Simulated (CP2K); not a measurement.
# AM1 run of CH8OSi3 (SMILES C[SiH]1[SiH2]O[SiH2]1)

Aim: the vertical singlet–triplet gap of CH8OSi3 at AM1, from 2 runs. 

Program for the calculation: CP2K 2026.2.

2 further runs of the same task are left out: 1 that didn't finish, 1 set aside as unsound or not needed.

### 1 Starting point

CH8OSi3: 13 atoms, total charge 0, spin state singlet. SMILES: `C[SiH]1[SiH2]O[SiH2]1`. The shape comes from a force field and isn't a relaxed structure.

Bond lengths: C1–Si2 1.766 Å, Si2–Si3 2.252 Å, Si3–O4 1.695 Å, Si2–Si5 2.269 Å, O4–Si5 1.663 Å, C1–H6 1.070 Å, C1–H7 1.122 Å, C1–H8 1.130 Å, Si2–H9 1.528 Å, Si3–H10 1.530 Å, Si3–H11 1.450 Å, Si5–H12 1.521 Å, Si5–H13 1.536 Å. Some angles: C1–Si2–Si3 112.9°, C1–Si2–Si5 115.0°, Si3–Si2–Si5 66.9°, Si2–Si3–O4 93.3°, Si3–O4–Si5 95.8°, Si2–Si5–O4 93.6°, C1–Si2–H9 116.4°, Si3–Si2–H9 119.1°, Si5–Si2–H9 117.2°, Si2–C1–H6 116.3°.

### 2 Energy and gradient at AM1

qs.inp

```
&GLOBAL
   PROJECT_NAME qs
   RUN_TYPE ENERGY_FORCE
   PRINT_LEVEL MEDIUM
&END GLOBAL

&FORCE_EVAL
   METHOD QS
   &DFT
      &QS
         METHOD AM1
         EPS_DEFAULT 1.0E-10
         &SE
            &COULOMB
               CUTOFF [angstrom] 50
               RC_RANGE [angstrom] 0
            &END COULOMB
            &EXCHANGE
               CUTOFF [angstrom] 50
               RC_RANGE [angstrom] 0
            &END EXCHANGE
         &END SE
      &END QS
      &POISSON
         PERIODIC NONE
         POISSON_SOLVER ANALYTIC
      &END POISSON
      &SCF
         SCF_GUESS ATOMIC
         EPS_SCF 1.0E-06
         MAX_SCF 40
         &OT
            MINIMIZER DIIS
            PRECONDITIONER FULL_ALL
         &END OT
         &OUTER_SCF
            EPS_SCF 1.0E-06
            MAX_SCF 10
         &END OUTER_SCF
      &END SCF
      &PRINT
         &MOMENTS
            PERIODIC F
            REFERENCE COM
            MAX_MOMENT 1
         &END MOMENTS
         &MO_CUBES
            NLUMO 1
            NHOMO -1
            WRITE_CUBE F
         &END MO_CUBES
         &HIRSHFELD OFF
         &END HIRSHFELD
      &END PRINT
   &END DFT
   &SUBSYS
      &CELL
         ABC 15 14.5 14
         PERIODIC NONE
      &END CELL
      &COORD
         C     -1.962200    -0.123300     0.151000
         Si    -0.321200    -0.330200     0.769300
         Si     1.130300    -1.023900    -0.807100
         O      1.484900     0.553400    -1.314900
         Si     1.149700     1.279500     0.142800
         H     -2.567000    -1.005100     0.105800
         H     -2.000900     0.341300    -0.869100
         H     -2.539100     0.623500     0.771700
         H     -0.194500    -0.877700     2.189900
         H      2.415100    -1.617600    -0.226000
         H      0.540700    -1.846500    -1.845300
         H      2.412500     1.346400     0.987100
         H      0.472100     2.645400    -0.040300
      &END COORD
      &TOPOLOGY
         &CENTER_COORDINATES
         &END CENTER_COORDINATES
      &END TOPOLOGY
   &END SUBSYS
   &PRINT
      &FORCES ON
      &END FORCES
   &END PRINT
&END FORCE_EVAL
```

Run with:

```console
$ OMP_NUM_THREADS=1 cp2k.psmp -i qs.inp -o qs.out
```

The log of the run:

```text
CP2K| version string:                                       CP2K version 2026.2
[...]
 GLOBAL| Method name                                                        CP2K
[...]
 GLOBAL| Run type                                                   ENERGY_FORCE
[...]
                             - Atoms:                                         13
[...]
                             - Spherical basis functions:                     28
[...]
 Number of electrons:                                                         30
[...]
     1 OT DIIS     0.15E+00    0.0     0.33058279       -24.3946164281 -2.44E+01
[...]
    10 OT DIIS     0.15E+00    0.0     0.00000087       -29.7155456223 -1.36E-10
  *** SCF run converged in    10 steps ***
  Core-core repulsion energy [eV]:                           2001.92467490880972
  Core Hamiltonian energy [eV]:                             -1259.13704977943098
  Two-electron integral energy [eV]:                        -3102.77748712777247
  Electronic energy [eV]:                                   -2810.52579334331722
  Total energy [eV]:                                         -808.60111843450738
  Atomic reference energy [eV]:                               807.26072536501113
  Heat of formation [kcal/mol]:                               -30.91020094167267
[...]
 SE_DIPOLE| Moment [Debye]          1.04786273       0.45958736      -1.14509949
 SE_DIPOLE| Derivative [a.u.]       0.00000000       0.00000000       0.00000000
 *** WARNING in qs_scf_post_se.F:140 :: Printing of MO cube files not ***
 *** implemented for Semi-Empirical method.                           ***
 ENERGY| Total FORCE_EVAL ( QS ) energy [hartree]            -29.715545622346781
 FORCES| Atomic forces [hartree/bohr]
 FORCES|   Atom     x               y               z               |f|
 FORCES|      1 -6.18761760E-03  3.89951965E-02 -2.18626271E-03   3.95435419E-02
 FORCES|      2 -2.53587817E-02 -2.37129767E-02  5.70041896E-02   6.67446680E-02
 FORCES|      3  3.15091544E-02 -1.02779108E-01 -2.35587190E-02   1.10051738E-01
 FORCES|      4  2.44048098E-02  1.17159551E-02 -7.17859437E-02   7.67207928E-02
 FORCES|      5  1.08204031E-02  1.21594860E-01  7.08676251E-02   1.41154566E-01
 FORCES|      6 -1.46045419E-02 -2.85376548E-02  4.14369851E-04   3.20602884E-02
 FORCES|      7  3.88369864E-03 -2.91696749E-03 -2.13635550E-03   5.30620668E-03
 FORCES|      8  2.08649928E-03 -4.06807799E-03  2.23821892E-03   5.09041862E-03
 FORCES|      9 -3.46733499E-03  6.09008782E-03 -1.72219654E-02   1.85932158E-02
 FORCES|     10 -1.85189708E-02  3.92524356E-03 -7.66727245E-03   2.04241740E-02
 FORCES|     11  2.70023356E-04 -4.19200030E-03 -2.97243165E-03   5.14598183E-03
 FORCES|     12 -1.69564676E-02  1.69773949E-03 -7.43847403E-03   1.85939509E-02
 FORCES|     13  1.21191260E-02 -1.78122971E-02  4.44302084E-03   2.19975357E-02
[...]
```

It took 0.7 s on 1 thread of Arm Neoverse V1, shared host.

### 3 The triplet

gas.inp

```
&GLOBAL
 PROJECT gas
 RUN_TYPE ENERGY_FORCE
 PRINT_LEVEL MEDIUM
&END GLOBAL

&FORCE_EVAL
 METHOD QUICKSTEP
 &DFT
  CHARGE 0
  MULTIPLICITY 3
  UNRESTRICTED_KOHN_SHAM T
  ! Quickstep
  &QS
   METHOD AM1
   EPS_DEFAULT 1.0E-10
   &SE
    &COULOMB
     CUTOFF [angstrom] 50
     RC_RANGE [angstrom] 0
    &END COULOMB
    &EXCHANGE
     CUTOFF [angstrom] 50
     RC_RANGE [angstrom] 0
    &END EXCHANGE
   &END SE
  &END QS
  ! isolated system
  &POISSON
   PERIODIC NONE
   POISSON_SOLVER ANALYTIC
  &END POISSON
  ! self-consistent field
  &SCF
   SCF_GUESS ATOMIC
   EPS_SCF 1.0E-06
   MAX_SCF 30
   &OT ON
    MINIMIZER DIIS
    PRECONDITIONER FULL_ALL
   &END OT
   &OUTER_SCF
    EPS_SCF 1.0E-06
    MAX_SCF 10
   &END OUTER_SCF
  &END SCF
  &PRINT
   &MOMENTS
    PERIODIC F
    REFERENCE COM
    MAX_MOMENT 1
   &END MOMENTS
   &MO_CUBES
    NLUMO 3
    NHOMO -1
    WRITE_CUBE F
   &END MO_CUBES
   &HIRSHFELD OFF
   &END HIRSHFELD
  &END PRINT
 &END DFT
 &SUBSYS
  &CELL
   ABC [angstrom] 15 14.5 14
   PERIODIC NONE
  &END CELL
  &COORD
   C     -1.962200    -0.123300     0.151000
   Si    -0.321200    -0.330200     0.769300
   Si     1.130300    -1.023900    -0.807100
   O      1.484900     0.553400    -1.314900
   Si     1.149700     1.279500     0.142800
   H     -2.567000    -1.005100     0.105800
   H     -2.000900     0.341300    -0.869100
   H     -2.539100     0.623500     0.771700
   H     -0.194500    -0.877700     2.189900
   H      2.415100    -1.617600    -0.226000
   H      0.540700    -1.846500    -1.845300
   H      2.412500     1.346400     0.987100
   H      0.472100     2.645400    -0.040300
  &END COORD
  &TOPOLOGY
   &CENTER_COORDINATES
   &END CENTER_COORDINATES
  &END TOPOLOGY
 &END SUBSYS
 ! extra output
 &PRINT
  &FORCES ON
  &END FORCES
 &END PRINT
&END FORCE_EVAL
```

Run with:

```console
$ OMP_NUM_THREADS=1 cp2k.psmp -i gas.inp -o gas.out
```

The log of the run, cut to the lines that bear on the results:

```text
CP2K| version string:                                       CP2K version 2026.2
[...]
 GLOBAL| Method name                                                        CP2K
[...]
 GLOBAL| Run type                                                   ENERGY_FORCE
[...]
                             - Atoms:                                         13
[...]
                             - Spherical basis functions:                     28
[...]
 Number of electrons:                                                         16
[...]
     1 OT DIIS     0.15E+00    0.0     0.15152228       -24.4981561689 -2.45E+01
[...]
    21 OT DIIS     0.15E+00    0.0     0.00000093       -29.6606950672 -1.02E-09
  *** SCF run converged in    21 steps ***
  Core-core repulsion energy [eV]:                           2001.92467490880972
  Core Hamiltonian energy [eV]:                             -1257.70477725606020
  Two-electron integral energy [eV]:                        -3102.65691315602271
  Electronic energy [eV]:                                   -2809.03323383407132
  Total energy [eV]:                                         -807.10855892526172
  Atomic reference energy [eV]:                               807.26072536501113
  Heat of formation [kcal/mol]:                                 3.50904174027116
[...]
 SE_DIPOLE| Moment [Debye]          1.24255233       1.15203497      -0.66250312
 SE_DIPOLE| Derivative [a.u.]       0.00000000       0.00000000       0.00000000
 *** WARNING in qs_scf_post_se.F:140 :: Printing of MO cube files not ***
 *** implemented for Semi-Empirical method.                           ***
 ENERGY| Total FORCE_EVAL ( QS ) energy [hartree]            -29.660695067479992
[...]
```

It took 1.1 s on 1 thread of Arm Neoverse V1, shared host.

### 4 Outcome

Level: AM1.

| quantity | value |
| --- | --- |
| singlet: total energy | -29.71555 Eh |
| singlet: dipole moment | 1.62 D |
| singlet: heat of formation at this unrelaxed shape | -30.9 kcal/mol |
| singlet: largest force on an atom | 7.258 eV/Å |
| triplet: total energy | -29.66070 Eh |
| triplet: dipole moment | 1.82 D |
| triplet: heat of formation at this unrelaxed shape | 3.5 kcal/mol |
| triplet: largest force on an atom | 7.867 eV/Å |
| vertical energy of the triplet above the singlet | 1.493 eV |

At this shape the triplet lies 1.49 eV (144 kJ/mol) above the singlet. 
